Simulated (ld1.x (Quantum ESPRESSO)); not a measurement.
**A TM potential for radium, from input to tests**

Do these settings give a usable potential? It is generated, then checked for transferability, scattering, ghosts and hardness.

Method: ld1.x (Quantum ESPRESSO) 7.5, PBEsol, scalar-relativistic.

## (1) The atom and the settings

The settings as typed:

```json
{"element": "radium (Ra, Z = 88)", "type": "norm-conserving Troullier–Martins (Kleinman–Bylander form)", "frozen core": "[Xe] 4f14 5d10", "valence charge": "10", "reference configuration": "6s2 6p6 6d0 7s2 7p0", "partial waves": "6s (bound): rc 2.40 bohr; 6p (bound): rc 3.65 bohr; 6d (bound, empty): rc 4.20 bohr", "occupied shells without a wave": "7s", "local potential": "all-electron potential smoothed inside 3.85 bohr (lloc = -2)", "core correction": "a·sin(br)/r model core inside 1.25 bohr"}
```

## (2) The generation run

File Ra.in:

```
 &input
   title='Ra', zed=88., rel=1, dft='PBESOL', iswitch=3,
   config='[Rn] 6d0 7s2 7p0',
   nld=3, rlderiv=4.55, eminld=-5.0, emaxld=5.0, deld=0.02
 /
 &inputp
   pseudotype=2, tm=.true., lloc=-2, rcloc=3.85,
   nlcc=.true., rcore=1.25,
   file_pseudopw='Ra.UPF', file_wfcaegen='ae.wfc', file_wfcncgen='nc.wfc', file_beta='beta', file_chi='chi'
 /
3
6S  1  0   2.00   0.00  2.40  2.40  0.0
6P  2  1   6.00   0.00  3.65  3.65  0.0
6D  3  2   0.00   0.00  4.20  4.20  0.0
 &test
   configts(1)='6s2 6p6 6d0 7s2 7p0'
 /
```

Started as:

```bash
$ ld1.x < Ra.in > Ra.out
```

Output in Ra.out (without the banner and most projector matrices):

```text
     Program LD1 v.7.5
     --------------------------- All-electron run ----------------------------

     Ra
     scalar relativistic calculation

     atomic number is 88.00
     dft =PBESOL   lsd =0 sic =0 latt =0  beta=0.20 tr2=1.0E-14
     Exchange-correlation= PBESOL
                           (   1   4  10   8   0   0   0)
     mesh =1287 r(mesh) =  99.25211 a.u. xmin = -7.00 dx = 0.01250
     1 Ry =  13.60569312 eV, c = 137.03599908

     n l     nl                  e(Ry)          e(Ha)          e(eV)
     1 0     1S 1( 2.00)     -7659.2746     -3829.6373   -104209.7403
     2 0     2S 1( 2.00)     -1407.6136      -703.8068    -19151.5584
     2 1     2P 1( 6.00)     -1185.5878      -592.7939    -16130.7441
     3 0     3S 1( 2.00)      -349.1505      -174.5752     -4750.4345
     3 1     3P 1( 6.00)      -286.8122      -143.4061     -3902.2786
     4 0     4S 1( 2.00)       -85.6318       -42.8159     -1165.0796
     4 1     4P 1( 6.00)       -65.2441       -32.6221      -887.6912
     3 2     3D 1(10.00)      -229.1343      -114.5671     -3117.5306
     5 0     5S 1( 2.00)       -17.8189        -8.9094      -242.4384
     5 1     5P 1( 6.00)       -11.7275        -5.8638      -159.5611
     4 2     4D 1(10.00)       -43.5186       -21.7593      -592.1010
     6 0     6S 1( 2.00)        -2.5746        -1.2873       -35.0286
     5 2     5D 1(10.00)        -5.0848        -2.5424       -69.1820
     4 3     4F 1(14.00)       -20.0312       -10.0156      -272.5387
     6 1     6P 1( 6.00)        -1.2203        -0.6102       -16.6037
     6 2     6D 1( 0.00)        -0.0975        -0.0488        -1.3268
     7 0     7S 1( 2.00)        -0.2430        -0.1215        -3.3069
     7 1     7P 1( 0.00)        -0.0727        -0.0364        -0.9892

     final scf error:  7.4E-15 reached in  33 iterations

     Etot =  -49936.012039 Ry,  -24968.006020 Ha, -679414.055595 eV

     Ekin =   57774.085572 Ry,   28887.042786 Ha,  786056.478759 eV
     Encl = -125653.268244 Ry,  -62826.634122 Ha,-1709599.807635 eV
     Eh   =   18803.162542 Ry,    9401.581271 Ha,  255830.059285 eV
     Exc  =    -859.991909 Ry,    -429.995955 Ha,  -11700.786005 eV

     normalization and overlap integrals

     s(1S/1S) =  1.000000  <r> =   0.0146  <r2> =    0.0003  r(max) =   0.0087
     s(2S/2S) =  1.000000  <r> =   0.0612  <r2> =    0.0044  r(max) =   0.0516
     s(2P/2P) =  1.000000  <r> =   0.0564  <r2> =    0.0039  r(max) =   0.0438
     s(3S/3S) =  1.000000  <r> =   0.1578  <r2> =    0.0285  r(max) =   0.1455
     s(3P/3P) =  1.000000  <r> =   0.1611  <r2> =    0.0301  r(max) =   0.1474
     s(4S/4S) =  1.000000  <r> =   0.3439  <r2> =    0.1334  r(max) =   0.3239
     s(4P/4P) =  1.000000  <r> =   0.3688  <r2> =    0.1544  r(max) =   0.3448
     s(3D/3D) =  1.000000  <r> =   0.1463  <r2> =    0.0250  r(max) =   0.1207
     s(5S/5S) =  1.000000  <r> =   0.7313  <r2> =    0.5978  r(max) =   0.6857
     s(5P/5P) =  1.000000  <r> =   0.8256  <r2> =    0.7654  r(max) =   0.7673
     s(4D/4D) =  1.000000  <r> =   0.3843  <r2> =    0.1701  r(max) =   0.3491
     s(6S/6S) =  1.000000  <r> =   1.6727  <r2> =    3.1305  r(max) =   1.5071
     s(5D/5D) =  1.000000  <r> =   0.9960  <r2> =    1.1303  r(max) =   0.8804
     s(4F/4F) =  1.000000  <r> =   0.3877  <r2> =    0.1772  r(max) =   0.3081
     s(6P/6P) =  1.000000  <r> =   2.0955  <r2> =    4.9614  r(max) =   1.8407
     s(6D/6D) =  1.000000  <r> =   4.2619  <r2> =   22.0464  r(max) =   3.0349
     s(7S/7S) =  1.000000  <r> =   4.7102  <r2> =   25.0424  r(max) =   4.0966
     s(7P/7P) =  1.000000  <r> =   6.8354  <r2> =   53.4069  r(max) =   5.6699

     ------------------------ End of All-electron run ------------------------

     --------------------- Generating NC pseudopotential ---------------------

      Generating local potential from pseudized AE potential:
      Matching radius rcloc =   3.8500
      Enforcing V''(0)=0 (lloc=-2)

      Local pseudo, rcloc= 3.848 Estimated cut-off energy=     2.24 Ry

      Computing core charge for nlcc:

       r > 1.27 : true rho core
       r < 1.27 : rho core = a sin(br)/r    a=  16.14  b=   2.10

      Integrated core pseudo-charge :  14.69

      Wfc   6S  rcut= 2.393  Using Troullier-Martins method

      Wfc   6P  rcut= 3.661  Using Troullier-Martins method

      Wfc   6D  rcut= 4.148  Using Troullier-Martins method

     ------------------- End of pseudopotential generation -------------------

     [... the all-electron block is printed once more ...]


     Computing logarithmic derivative in   4.55594

       Warning: n=1, l=0 expected 0 nodes, found 1
       Setting wfc to zero for this iteration
       (This warning will only be printed once per wavefunction)

       Warning: n=2, l=1 expected 0 nodes, found 1
       Setting wfc to zero for this iteration
       (This warning will only be printed once per wavefunction)

     Computing logarithmic derivative in   4.55594
     Computing the partial wave expansion
     R is outside the sphere for l=    0 j= 0.00
     R is outside the sphere for l=    1 j= 0.00
     R is outside the sphere for l=    2 j= 0.00

     ---------------------- Testing the pseudopotential ----------------------

     Ra
     scalar relativistic calculation

     atomic number is 88.00   valence charge is 10.00
     dft =PBESOL   lsd =0 sic =0 latt =0  beta=0.20 tr2=1.0E-14
     mesh =1287 r(mesh) =  99.25211 xmin = -7.00 dx = 0.01250

     n l     nl             e AE (Ry)        e PS (Ry)    De AE-PS (Ry)
     1 0     6S   1( 2.00)       -2.57456       -2.57456        0.00000
     2 1     6P   1( 6.00)       -1.22035       -1.22035       -0.00000
     3 2     6D   1( 0.00)       -0.09752       -0.09752        0.00000
     2 0     7S   1( 2.00)       -0.24305       -0.20728       -0.03577  !
     3 1     7P   1( 0.00)       -0.07270       -0.06795       -0.00475

     eps = 8.6E-15  iter = 15

     Etot =  -49936.012039 Ry,  -24968.006020 Ha, -679414.055595 eV
     Etotps =   -70.145459 Ry,     -35.072730 Ha,    -954.377593 eV

     Ekin =      10.211258 Ry,       5.105629 Ha,     138.931239 eV
     Encl =     -74.464853 Ry,     -37.232427 Ha,   -1013.145942 eV
     Ehrt =      37.144259 Ry,      18.572130 Ha,     505.373392 eV
     Ecxc =     -30.724341 Ry,     -15.362170 Ha,    -418.025949 eV
     (Ecc =     -21.389928 Ry,     -10.694964 Ha,    -291.024800 eV)
     Epseu=     -12.311782 Ry,      -6.155891 Ha,    -167.510333 eV

     ---------------------- End of pseudopotential test ----------------------
```

Run time: 1.8 s. Hardware: 1 thread, shared host. This counts the later configuration tests of the new file too.

All-electron and pseudo partial waves u(r) = r·R(r), from the program's wave files:

| r (bohr) | 6p AE | 6p PS |
| --- | --- | --- |
| 0.210 | 0.1271 | 0.0260 |
| 0.420 | -0.0021 | 0.1002 |
| 0.630 | -0.4139 | 0.2122 |
| 0.840 | -0.2505 | 0.3463 |
| 1.050 | 0.1352 | 0.4837 |
| 1.260 | 0.4757 | 0.6058 |
| 1.470 | 0.6929 | 0.6977 |
| 1.680 | 0.7940 | 0.7501 |
| 1.890 | 0.8102 | 0.7615 |
| 2.100 | 0.7722 | 0.7361 |
| 2.310 | 0.7041 | 0.6830 |
| 2.520 | 0.6229 | 0.6128 |
| 2.730 | 0.5393 | 0.5354 |
| 2.940 | 0.4596 | 0.4585 |
| 3.150 | 0.3872 | 0.3870 |
| 3.360 | 0.3234 | 0.3234 |
| 3.570 | 0.2684 | 0.2684 |
| 3.780 | 0.2216 | 0.2216 |
| 3.990 | 0.1823 | 0.1823 |
| 4.200 | 0.1494 | 0.1494 |
| 4.410 | 0.1222 | 0.1222 |
| 4.620 | 0.0996 | 0.0996 |
| 4.830 | 0.0811 | 0.0811 |
| 5.040 | 0.0658 | 0.0658 |
| 5.250 | 0.0534 | 0.0534 |
| 5.460 | 0.0432 | 0.0432 |

## (3) Testing the new file in other configurations

File Ra.test.in:

```
 &input
   title='Ra', zed=88., rel=1, dft='PBESOL', iswitch=2,
   config='[Rn] 6d0 7s2 7p0'
 /
 &test
   file_pseudo='Ra.UPF', nconf=8,
   configts(1)='6s2 6p6 6d0 7s2 7p0',
   configts(2)='6s2 6p6 6d0 7s1 7p0',
   configts(3)='6s2 6p6 6d0 7s0 7p0',
   configts(4)='6s2 6p6 6d0 7s1.5 7p0',
   configts(5)='6s2 6p6 6d1 7s1 7p0',
   configts(6)='6s2 6p6 6d0 7s1 7p1',
   configts(7)='6s2 6p6 6d0.5 7s1.5 7p0',
   configts(8)='6s1 6p6 6d0 7s2 7p0'
 /
```

Started as:

```bash
$ ld1.x < Ra.test.in > Ra.test.out
```

Ra.test.out, the pseudopotential blocks, each with the warnings that came before it:

```text
     Warning: n=1, l=0 expected 0 nodes, found 1
     Warning: n=2, l=1 expected 0 nodes, found 1
     ---------------------- Testing the pseudopotential ----------------------

     Ra
     scalar relativistic calculation

     atomic number is 88.00   valence charge is 10.00
     dft =PBESOL   lsd =0 sic =0 latt =0  beta=0.20 tr2=1.0E-14
     mesh =1287 r(mesh) =  99.25211 xmin = -7.00 dx = 0.01250

     n l     nl             e AE (Ry)        e PS (Ry)    De AE-PS (Ry)
     1 0     6S   1( 2.00)       -2.57456       -2.57456        0.00000
     2 1     6P   1( 6.00)       -1.22035       -1.22035        0.00000
     3 2     6D   1( 0.00)       -0.09752       -0.09752        0.00000
     2 0     7S   1( 2.00)       -0.24305       -0.20728       -0.03577  !
     3 1     7P   1( 0.00)       -0.07270       -0.06795       -0.00475

     eps = 7.6E-15  iter = 16

     Etot =  -49936.012039 Ry,  -24968.006020 Ha, -679414.055595 eV
     Etotps =   -70.145460 Ry,     -35.072730 Ha,    -954.377605 eV

     Ekin =      10.211257 Ry,       5.105628 Ha,     138.931224 eV
     Encl =     -74.464853 Ry,     -37.232427 Ha,   -1013.145941 eV
     Ehrt =      37.144259 Ry,      18.572130 Ha,     505.373390 eV
     Ecxc =     -30.724340 Ry,     -15.362170 Ha,    -418.025948 eV
     (Ecc =     -21.389928 Ry,     -10.694964 Ha,    -291.024800 eV)
     Epseu=     -12.311782 Ry,      -6.155891 Ha,    -167.510331 eV

     ---------------------- End of pseudopotential test ----------------------

     ---------------------- Testing the pseudopotential ----------------------

     Ra
     [...]
     n l     nl             e AE (Ry)        e PS (Ry)    De AE-PS (Ry)
     1 0     6S   1( 2.00)       -2.99339       -2.96950       -0.02389  !
     2 1     6P   1( 6.00)       -1.63446       -1.61170       -0.02276  !
     3 2     6D   1( 0.00)       -0.45083       -0.44612       -0.00471
     2 0     7S   1( 1.00)       -0.56687       -0.52769       -0.03919  !
     3 1     7P   1( 0.00)       -0.33915       -0.34533        0.00617  !

     eps = 7.4E-15  iter =  9

     Etot =  -49935.609922 Ry,  -24967.804961 Ha, -679408.584502 eV
     Etotps =   -69.781835 Ry,     -34.890917 Ha,    -949.430227 eV
     dEtot_ae =       0.402118 Ry
     dEtot_ps =       0.363626 Ry,   Delta E=       0.038492 Ry

     [...]
     ---------------------- End of pseudopotential test ----------------------

     ---------------------- Testing the pseudopotential ----------------------

     Ra
     [...]
     n l     nl             e AE (Ry)        e PS (Ry)    De AE-PS (Ry)
     1 0     6S   1( 2.00)       -3.47846       -3.42613       -0.05233  !
     2 1     6P   1( 6.00)       -2.10940       -2.06148       -0.04792  !
     3 2     6D   1( 0.00)       -0.85377       -0.84483       -0.00894  !
     2 0     7S   1( 0.00)       -0.91661       -0.88306       -0.03355  !
     3 1     7P   1( 0.00)       -0.62460       -0.66361        0.03901  !

     eps = 9.1E-15  iter =  8

     Etot =  -49934.869403 Ry,  -24967.434702 Ha, -679398.509240 eV
     Etotps =   -69.078490 Ry,     -34.539245 Ha,    -939.860736 eV
     dEtot_ae =       1.142636 Ry
     dEtot_ps =       1.066970 Ry,   Delta E=       0.075666 Ry

     [...]
     ---------------------- End of pseudopotential test ----------------------

     ---------------------- Testing the pseudopotential ----------------------

     Ra
     [...]
     n l     nl             e AE (Ry)        e PS (Ry)    De AE-PS (Ry)
     1 0     6S   1( 2.00)       -2.77457       -2.76285       -0.01172  !
     2 1     6P   1( 6.00)       -1.41851       -1.40722       -0.01129  !
     3 2     6D   1( 0.00)       -0.26673       -0.26397       -0.00276
     2 0     7S   1( 1.50)       -0.40081       -0.36170       -0.03911  !
     3 1     7P   1( 0.00)       -0.20120       -0.19983       -0.00137

     eps = 3.7E-15  iter =  9

     Etot =  -49935.851536 Ry,  -24967.925768 Ha, -679411.871838 eV
     Etotps =   -70.003769 Ry,     -35.001884 Ha,    -952.449798 eV
     dEtot_ae =       0.160503 Ry
     dEtot_ps =       0.141691 Ry,   Delta E=       0.018812 Ry

     [...]
     ---------------------- End of pseudopotential test ----------------------

     ---------------------- Testing the pseudopotential ----------------------

     Ra
     [...]
     n l     nl             e AE (Ry)        e PS (Ry)    De AE-PS (Ry)
     1 0     6S   1( 2.00)       -2.53939       -2.52075       -0.01864  !
     2 1     6P   1( 6.00)       -1.18978       -1.17084       -0.01894  !
     3 2     6D   1( 1.00)       -0.08314       -0.07475       -0.00839  !
     2 0     7S   1( 1.00)       -0.23064       -0.19291       -0.03773  !
     3 1     7P   1( 0.00)       -0.07016       -0.06260       -0.00756  !

     eps = 4.5E-15  iter = 14

     Etot =  -49935.865549 Ry,  -24967.932775 Ha, -679412.062493 eV
     Etotps =   -70.031086 Ry,     -35.015543 Ha,    -952.821471 eV
     dEtot_ae =       0.146490 Ry
     dEtot_ps =       0.114374 Ry,   Delta E=       0.032116 Ry

     [...]
     ---------------------- End of pseudopotential test ----------------------

     ---------------------- Testing the pseudopotential ----------------------

     Ra
     [...]
     n l     nl             e AE (Ry)        e PS (Ry)    De AE-PS (Ry)
     1 0     6S   1( 2.00)       -2.67754       -2.65472       -0.02282  !
     2 1     6P   1( 6.00)       -1.31958       -1.29833       -0.02125  !
     3 2     6D   1( 0.00)       -0.16288       -0.15275       -0.01014  !
     2 0     7S   1( 1.00)       -0.29681       -0.25131       -0.04549  !
     3 1     7P   1( 1.00)       -0.11866       -0.10199       -0.01667  !

     eps = 6.3E-15  iter = 16

     Etot =  -49935.837818 Ry,  -24967.918909 Ha, -679411.685193 eV
     Etotps =   -70.001103 Ry,     -35.000551 Ha,    -952.413520 eV
     dEtot_ae =       0.174221 Ry
     dEtot_ps =       0.144358 Ry,   Delta E=       0.029864 Ry

     [...]
     ---------------------- End of pseudopotential test ----------------------

     ---------------------- Testing the pseudopotential ----------------------

     Ra
     [...]
     n l     nl             e AE (Ry)        e PS (Ry)    De AE-PS (Ry)
     1 0     6S   1( 2.00)       -2.55500       -2.54459       -0.01040  !
     2 1     6P   1( 6.00)       -1.20325       -1.19275       -0.01050  !
     3 2     6D   1( 0.50)       -0.08922       -0.08432       -0.00490
     2 0     7S   1( 1.50)       -0.23601       -0.19889       -0.03711  !
     3 1     7P   1( 0.00)       -0.07079       -0.06446       -0.00633  !

     eps = 8.1E-15  iter = 16

     Etot =  -49935.939031 Ry,  -24967.969516 Ha, -679413.062271 eV
     Etotps =   -70.089319 Ry,     -35.044659 Ha,    -953.613759 eV
     dEtot_ae =       0.073008 Ry
     dEtot_ps =       0.056142 Ry,   Delta E=       0.016866 Ry

     [...]
     ---------------------- End of pseudopotential test ----------------------

     ---------------------- Testing the pseudopotential ----------------------

     Ra
     [...]
     n l     nl             e AE (Ry)        e PS (Ry)    De AE-PS (Ry)
     1 0     6S   1( 1.00)       -3.32736       -3.34019        0.01284  !
     2 1     6P   1( 6.00)       -1.90730       -1.91797        0.01067  !
     3 2     6D   1( 0.00)       -0.59989       -0.59511       -0.00478
     2 0     7S   1( 2.00)       -0.67193       -0.61122       -0.06071  !
     3 1     7P   1( 0.00)       -0.40228       -0.39453       -0.00775  !

     eps = 3.8E-15  iter = 16

     Etot =  -49933.070048 Ry,  -24966.535024 Ha, -679374.027764 eV
     Etotps =   -67.195082 Ry,     -33.597541 Ha,    -914.235666 eV
     dEtot_ae =       2.941991 Ry
     dEtot_ps =       2.950378 Ry,   Delta E=      -0.008387 Ry

     [...]
     ---------------------- End of pseudopotential test ----------------------
```

Energies count from the reference configuration 6s2 6p6 6d0 7s2 7p0; the error is all-electron less pseudo.

```csv
valence configuration,charge,ΔE all-electron (eV),error AE − PS (meV)
6s2 6p6 6d0 7s1 7p0,+1,5.471,+524
6s2 6p6 6d0 7s0 7p0,+2,15.546,+1029
6s2 6p6 6d0 7s1.5 7p0,+0.5,2.184,+256
6s2 6p6 6d1 7s1 7p0,0,1.993,+437
6s2 6p6 6d0 7s1 7p1,0,2.370,+406
6s2 6p6 6d0.5 7s1.5 7p0,0,0.993,+229
6s1 6p6 6d0 7s2 7p0,+1,40.028,-114
```

## (4) Does it scatter like the atom?

Taken from the files of the generation run. The phase is arctan(r·u′/u) with u = r·R, unwrapped, with energies in Ry. A pole is an energy at which the radial function vanishes at the test radius. The pseudo phase is shifted by a multiple of π to meet the all-electron one at the reference energy. Levels narrower than the energy grid can be missing from the poles. The last column is the largest difference on the grid between −1 and +1 Ry.

| channel | radius (bohr) | reference (Ry) | poles AE | poles PS | window around the reference with phases within 0.05 rad (Ry) | largest difference near zero (rad) |
| --- | --- | --- | --- | --- | --- | --- |
| s | 4.56 | -2.57 | 0.43, 3.53 | 0.62, 3.22 | below -0.6 | 0.398 |
| p | 4.56 | -1.22 | -1.20, 1.19, 4.57 | -1.20, 1.33, 4.64 | below -0.1 | 0.263 |
| d | 4.56 | -0.10 | 0.21, 2.51 | 0.21, 2.64 | below 0.9 | 0.069 |

Phases (rad) along the scan:

| E (Ry) | s AE | s PS | p AE | p PS |
| --- | --- | --- | --- | --- |
| -5.00 | 1.468 | 1.468 | 1.469 | 1.469 |
| -4.48 | 1.462 | 1.462 | 1.463 | 1.463 |
| -3.96 | 1.454 | 1.454 | 1.455 | 1.455 |
| -3.44 | 1.444 | 1.444 | 1.446 | 1.446 |
| -2.92 | 1.430 | 1.430 | 1.434 | 1.434 |
| -2.40 | 1.417 | 1.417 | 1.417 | 1.417 |
| -1.88 | 1.388 | 1.389 | 1.389 | 1.389 |
| -1.36 | 1.339 | 1.342 | 1.291 | 1.292 |
| -0.84 | 1.218 | 1.232 | -1.808 | -1.806 |
| -0.32 | 0.128 | 0.527 | -2.000 | -1.985 |
| 0.20 | -1.470 | -1.378 | -3.542 | -3.279 |
| 0.72 | -1.651 | -1.598 | -4.563 | -4.518 |
| 1.24 | -1.819 | -1.735 | -4.722 | -4.694 |
| 1.76 | -2.873 | -2.238 | -4.823 | -4.786 |
| 2.28 | -4.456 | -4.430 | -5.015 | -4.911 |
| 2.80 | -4.625 | -4.644 | -6.871 | -5.626 |
| 3.32 | -4.692 | -4.726 | -7.668 | -7.581 |
| 3.84 | -4.739 | -4.810 | -7.783 | -7.762 |
| 4.36 | -4.789 | -5.105 | -7.837 | -7.828 |
| 4.88 | -4.874 | -7.565 | -7.877 | -7.874 |

## (5) Plane-wave convergence, by spherical Bessel functions

This step uses the generator's waves and projectors in a separate script. Basis: spherical Bessel functions vanishing at 20 bohr, q² up to the cutoff; potential fixed at the reference.

All-electron valence levels (Ry): 6s -2.5746, 7s -0.2430, 6p -1.2204, 7p -0.0727, 6d -0.0975. The lowest levels of each channel (Ry) by cutoff; the last column sums, over occupied levels, occupation times the distance from the level at 400 Ry. A positive value at high cutoff is not a bound level.

| cutoff (Ry) | s #1 | s #2 | p #1 | p #2 | d #1 | f #1 | Σ f·Δε (mRy) |
| --- | --- | --- | --- | --- | --- | --- | --- |
| 8 | -2.5073 | -0.2057 | -1.2197 | -0.0677 | -0.0974 | 0.0862 | 141.5 |
| 10 | -2.5446 | -0.2067 | -1.2202 | -0.0678 | -0.0975 | 0.0862 | 62.2 |
| 15 | -2.5669 | -0.2072 | -1.2203 | -0.0678 | -0.0975 | 0.0862 | 15.9 |
| 18 | -2.5674 | -0.2072 | -1.2203 | -0.0678 | -0.0975 | 0.0862 | 14.7 |
| 25 | -2.5717 | -0.2072 | -1.2204 | -0.0678 | -0.0975 | 0.0862 | 5.9 |
| 30 | -2.5739 | -0.2073 | -1.2204 | -0.0678 | -0.0975 | 0.0862 | 1.4 |
| 35 | -2.5743 | -0.2073 | -1.2204 | -0.0678 | -0.0975 | 0.0862 | 0.5 |
| 40 | -2.5743 | -0.2073 | -1.2204 | -0.0678 | -0.0975 | 0.0862 | 0.5 |
| 45 | -2.5744 | -0.2073 | -1.2204 | -0.0678 | -0.0975 | 0.0862 | 0.3 |
| 400 | -2.5746 | -0.2073 | -1.2204 | -0.0678 | -0.0975 | 0.0862 | 0.0 |

The sum stays within 10 mRy from 25 Ry and within 1 mRy from 35 Ry. The sum leaves out empty levels, which can need more. Ghost test: no level below the all-electron spectrum of its channel (s, p, d, f tested).

## (6) Outcome

| quantity | value |
| --- | --- |
| cutoffs for 10 and 1 mRy, occupied levels | 25 Ry and 35 Ry |
| bound ghosts | none found |
| largest miss of a reference level | 487 meV (7s) |
| largest test error (AE − PS) | +1029 meV, for 6s2 6p6 6d0 7s0 7p0 |
| largest phase difference near zero energy, channels read | 0.398 rad |

In words: Already in the reference configuration the 7s level is off by 487 meV; it has no partial wave or projector of its own. The worst unpolarised test, 6s2 6p6 6d0 7s0 7p0, is off by 1029 meV on 15.5 eV; by total energies transferability rates as poor. The potential is soft on the atom at that tolerance: the looser tolerance needs 25 Ry. The slowest occupied level is 6s: taken alone it needs 30 Ry to come within 1 mRy, against 10 Ry for 7s. It is free of bound ghosts as far as tested. Near zero energy the largest phase difference among the channels read is 0.40 rad, in the s channel. All of this concerns the isolated atom, not yet a solid.
